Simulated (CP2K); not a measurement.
# CH6S3Si (SMILES [SiH3]CSSS) at GFN2-xTB

What is the vertical ionisation energy of CH6S3Si at GFN2-xTB? 

The calculation is run with CP2K 2026.2.

4 further runs of the same task are left out: 2 that didn't finish, 2 set aside as unsound or not needed.

**1. The structure to begin with**

CH6S3Si has 11 atoms, charge 0, and is taken as a singlet. As SMILES, `[SiH3]CSSS`. Geometry: a rough force-field guess. This is one conformer, not always the lowest.

Bond lengths: Si1–C2 1.815 Å, C2–S3 1.792 Å, S3–S4 2.036 Å, S4–S5 2.022 Å, Si1–H6 1.486 Å, Si1–H7 1.533 Å, Si1–H8 1.434 Å, C2–H9 1.049 Å, C2–H10 1.103 Å, S5–H11 1.330 Å. Some angles: Si1–C2–S3 108.7°, C2–S3–S4 106.1°, S3–S4–S5 107.5°, Si1–C2–H9 113.7°, Si1–C2–H10 110.0°, S3–C2–H9 110.3°, S3–C2–H10 106.7°, C2–Si1–H6 113.4°, C2–Si1–H7 107.4°, C2–Si1–H8 113.3°.

**2. Energy and gradient at GFN2-xTB**

Input file run.inp:

```
&GLOBAL
    PROJECT_NAME run
    RUN_TYPE ENERGY_FORCE
    PRINT_LEVEL MEDIUM
&END GLOBAL

&FORCE_EVAL
    METHOD Quickstep
    &DFT
        &QS
            METHOD XTB
            EPS_DEFAULT 1.0E-10
            &XTB
                GFN_TYPE TBLITE
                &TBLITE
                    METHOD GFN2
                &END TBLITE
                CHECK_ATOMIC_CHARGES F
            &END XTB
        &END QS
        &POISSON
            PERIODIC NONE
            POISSON_SOLVER ANALYTIC
        &END POISSON
        &SCF
            SCF_GUESS ATOMIC
            EPS_SCF 1.0E-06
            MAX_SCF 150
            ADDED_MOS 2
            &DIAGONALIZATION
                ALGORITHM STANDARD
            &END DIAGONALIZATION
            &MIXING
                METHOD DIRECT_P_MIXING
                ALPHA 0.4
            &END MIXING
            &SMEAR ON
                METHOD FERMI_DIRAC
                ELECTRONIC_TEMPERATURE [K] 300
            &END SMEAR
        &END SCF
        &PRINT
            &MOMENTS
                PERIODIC F
                REFERENCE COM
                MAX_MOMENT 1
            &END MOMENTS
            &MO ON
                ENERGIES T
                OCCUPATION_NUMBERS T
                NDIGITS 6
                &EACH
                    QS_SCF 0
                &END EACH
                ADD_LAST NUMERIC
            &END MO
            &HIRSHFELD OFF
            &END HIRSHFELD
        &END PRINT
    &END DFT
    &SUBSYS
        &CELL
            ABC 20.8 19.9 21
            PERIODIC NONE
        &END CELL
        &COORD
            Si    -1.420000     0.466400     0.936500
            C      0.144700     0.818300     0.086500
            S      1.433900    -0.188100     0.819000
            S      1.342600    -1.992400    -0.118900
            S      2.362100    -1.824900    -1.857400
            H     -1.399900     0.817100     2.380000
            H     -2.483000     1.401300     0.347800
            H     -1.891500    -0.871500     0.723900
            H      0.106000     0.662600    -0.949700
            H      0.433900     1.871000     0.247100
            H      1.436600    -1.216800    -2.594200
        &END COORD
        &TOPOLOGY
            &CENTER_COORDINATES
            &END CENTER_COORDINATES
        &END TOPOLOGY
    &END SUBSYS
    &PRINT
        &FORCES ON
        &END FORCES
    &END PRINT
&END FORCE_EVAL
```

Started as:

```bash
$ OMP_NUM_THREADS=1 cp2k.psmp -i run.inp -o run.out
```

The log of the run, cut to the lines that bear on the results:

```text
CP2K| version string:                                       CP2K version 2026.2
[...]
 GLOBAL| Method name                                                        CP2K
[...]
 GLOBAL| Run type                                                   ENERGY_FORCE
[...]
                             - Atoms:                                         11
[...]
                             - Spherical basis functions:                     46
[...]
 Number of electrons:                                                         32
[...]
  *** SCF run converged in    15 steps ***
[...]
  Fermi energy:                                                -0.29562101287276
[...]
 TB_DIPOLE| Moment [Debye]         -2.38117594       1.21534010      -0.40848734
 TB_DIPOLE| Derivative [a.u.]       0.00000000       0.00000000       0.00000000
[...]
 ENERGY| Total FORCE_EVAL ( QS ) energy [hartree]            -16.678722322599626
 FORCES| Atomic forces [hartree/bohr]
 FORCES|   Atom     x               y               z               |f|
 FORCES|      1 -5.92970453E-02  1.83119021E-02  2.32971162E-02   6.62889204E-02
 FORCES|      2  1.89794004E-02  2.45473689E-02  4.10658024E-03   3.12994402E-02
 FORCES|      3  2.02671260E-02 -5.01611200E-03  9.82554046E-03   2.30750736E-02
 FORCES|      4 -1.07908167E-02  1.06762123E-03  6.87306569E-03   1.28382465E-02
 FORCES|      5  1.19315488E-02 -1.29969279E-03 -7.36852847E-03   1.40835461E-02
 FORCES|      6  5.05224041E-03 -4.04961165E-03 -8.23983143E-03   1.04794709E-02
 FORCES|      7  1.33730570E-02 -1.02547644E-02  4.16251689E-03   1.73587267E-02
 FORCES|      8  6.19416172E-04 -1.12060749E-02 -1.44814857E-03   1.13162240E-02
 FORCES|      9  1.91975060E-03 -4.65677658E-03 -2.77248525E-02   2.81786880E-02
 FORCES|     10  2.69945188E-03 -8.34089696E-03 -7.10000374E-04   8.79555019E-03
 FORCES|     11 -4.75412922E-03  8.97037012E-04 -2.77345815E-03   5.57660202E-03
 FORCES| Sum     9.88792381E-17 -1.74881810E-16  2.00360561E-16
 FORCES| Total atomic force                                       2.83734217E-16
[...]
```

It took 0.48 s on 1 thread of Arm Neoverse N1, shared host; peak memory 0.14 GiB.

**3. The doublet cation**

Input file molecule.inp:

```
&GLOBAL
  PROJECT_NAME molecule
  RUN_TYPE ENERGY_FORCE
  PRINT_LEVEL MEDIUM
&END GLOBAL

&FORCE_EVAL
  METHOD QS
  &DFT
    CHARGE 1
    MULTIPLICITY 2
    UNRESTRICTED_KOHN_SHAM T
    &QS
      METHOD XTB
      EPS_DEFAULT 1.0E-10
      &XTB
        GFN_TYPE TBLITE
        &TBLITE
          METHOD GFN2
        &END TBLITE
        CHECK_ATOMIC_CHARGES F
      &END XTB
    &END QS
    &POISSON
      PERIODIC NONE
      POISSON_SOLVER ANALYTIC
    &END POISSON
    &SCF
      SCF_GUESS ATOMIC
      EPS_SCF 1.0E-06
      MAX_SCF 150
      ADDED_MOS 4
      &DIAGONALIZATION
        ALGORITHM STANDARD
      &END DIAGONALIZATION
      &MIXING
        METHOD DIRECT_P_MIXING
        ALPHA 0.4
      &END MIXING
      &SMEAR ON
        METHOD FERMI_DIRAC
        ELECTRONIC_TEMPERATURE [K] 300
      &END SMEAR
    &END SCF
    ! extra output
    &PRINT
      &MOMENTS
        PERIODIC F
        REFERENCE COM
        MAX_MOMENT 1
      &END MOMENTS
      &MO ON
        ENERGIES T
        OCCUPATION_NUMBERS T
        NDIGITS 6
        &EACH
          QS_SCF 0
        &END EACH
        ADD_LAST NUMERIC
      &END MO
      &HIRSHFELD OFF
      &END HIRSHFELD
    &END PRINT
  &END DFT
  ! atoms, cell and kinds
  &SUBSYS
    &CELL
      ABC 20.8 19.9 21
      PERIODIC NONE
    &END CELL
    &COORD
      Si    -1.420000     0.466400     0.936500
      C      0.144700     0.818300     0.086500
      S      1.433900    -0.188100     0.819000
      S      1.342600    -1.992400    -0.118900
      S      2.362100    -1.824900    -1.857400
      H     -1.399900     0.817100     2.380000
      H     -2.483000     1.401300     0.347800
      H     -1.891500    -0.871500     0.723900
      H      0.106000     0.662600    -0.949700
      H      0.433900     1.871000     0.247100
      H      1.436600    -1.216800    -2.594200
    &END COORD
    &TOPOLOGY
      &CENTER_COORDINATES
      &END CENTER_COORDINATES
    &END TOPOLOGY
  &END SUBSYS
  &PRINT
    &FORCES ON
    &END FORCES
  &END PRINT
&END FORCE_EVAL
```

Started as:

```bash
$ OMP_NUM_THREADS=1 cp2k.psmp -i molecule.inp -o molecule.out
```

The log of the run, cut to the lines that bear on the results:

```text
CP2K| version string:                                       CP2K version 2026.2
[...]
 GLOBAL| Method name                                                        CP2K
[...]
 GLOBAL| Run type                                                   ENERGY_FORCE
[...]
                             - Atoms:                                         11
[...]
                             - Spherical basis functions:                     46
[...]
 Number of electrons:                                                         16
[...]
  *** SCF run converged in    24 steps ***
[...]
  Fermi energy:                                                -0.56760284346600
[...]
 TB_DIPOLE| Moment [Debye]         -3.03249973       2.43500140      -0.05693144
 TB_DIPOLE| Derivative [a.u.]       0.00000000       0.00000000       0.00000000
[...]
 ENERGY| Total FORCE_EVAL ( QS ) energy [hartree]            -16.202553959942417
 FORCES| Atomic forces [hartree/bohr]
 FORCES|   Atom     x               y               z               |f|
 FORCES|      1 -7.28681932E-02  1.28459336E-02  3.81369737E-02   8.32419387E-02
 FORCES|      2  4.93897641E-02  2.48709644E-02 -5.41389732E-03   5.55627929E-02
 FORCES|      3 -1.24681879E-03  6.01364231E-03  1.27837259E-02   1.41824575E-02
 FORCES|      4  3.64345220E-04 -7.43542372E-03  3.64547755E-03   8.28901562E-03
 FORCES|      5  6.05602802E-03 -3.68098824E-03 -5.86038962E-03   9.19615769E-03
 FORCES|      6  6.13999801E-03 -4.01126253E-03 -9.02605283E-03   1.16301089E-02
 FORCES|      7  1.61548823E-02 -7.66600249E-03  1.16054248E-03   1.79191148E-02
 FORCES|      8  2.55771477E-03 -1.23362660E-02 -2.84548486E-03   1.29159649E-02
 FORCES|      9 -1.40292436E-03 -4.43644415E-03 -2.75431663E-02   2.79334252E-02
 FORCES|     10 -5.20785117E-04 -7.18128525E-03  4.21653115E-04   7.21247990E-03
 FORCES|     11 -4.62401095E-03  3.01713219E-03 -5.45938183E-03   7.76462580E-03
 FORCES| Sum     1.13624388E-16 -1.04083409E-16 -1.39645240E-16
 FORCES| Total atomic force                                       2.07953481E-16
[...]
```

It took 0.58 s on 1 thread of Arm Neoverse N1, shared host; peak memory 0.14 GiB.

**4. What came out**

At GFN2-xTB:

| quantity | value |
| --- | --- |
| singlet CH6S3Si: total energy | -16.67872 Eh |
| singlet CH6S3Si: dipole moment (from atomic charges alone) | 2.70 D |
| singlet CH6S3Si: HOMO energy | -10.41 eV |
| singlet CH6S3Si: LUMO energy | -7.17 eV |
| singlet CH6S3Si: HOMO–LUMO gap | 3.24 eV |
| singlet CH6S3Si: largest force on an atom | 3.409 eV/Å |
| doublet cation: total energy | -16.20255 Eh |
| doublet cation: HOMO energy (highest over α and β) | -15.50 eV |
| doublet cation: LUMO energy (lowest over α and β) | -15.39 eV |
| doublet cation: largest force on an atom | 4.280 eV/Å |
| vertical ionisation energy (to the doublet cation) | 12.957 eV |

Removing an electron at fixed nuclei costs 12.96 eV (299 kcal/mol). The largest force (singlet CH6S3Si) is 3.41 eV/Å: the shape isn't a stationary point for this species at this level. No empirical shift is applied, and without it xTB methods put this difference several eV too high. The dipole (singlet CH6S3Si) comes from point charges on the atoms alone, without atomic dipoles, so it is partial.
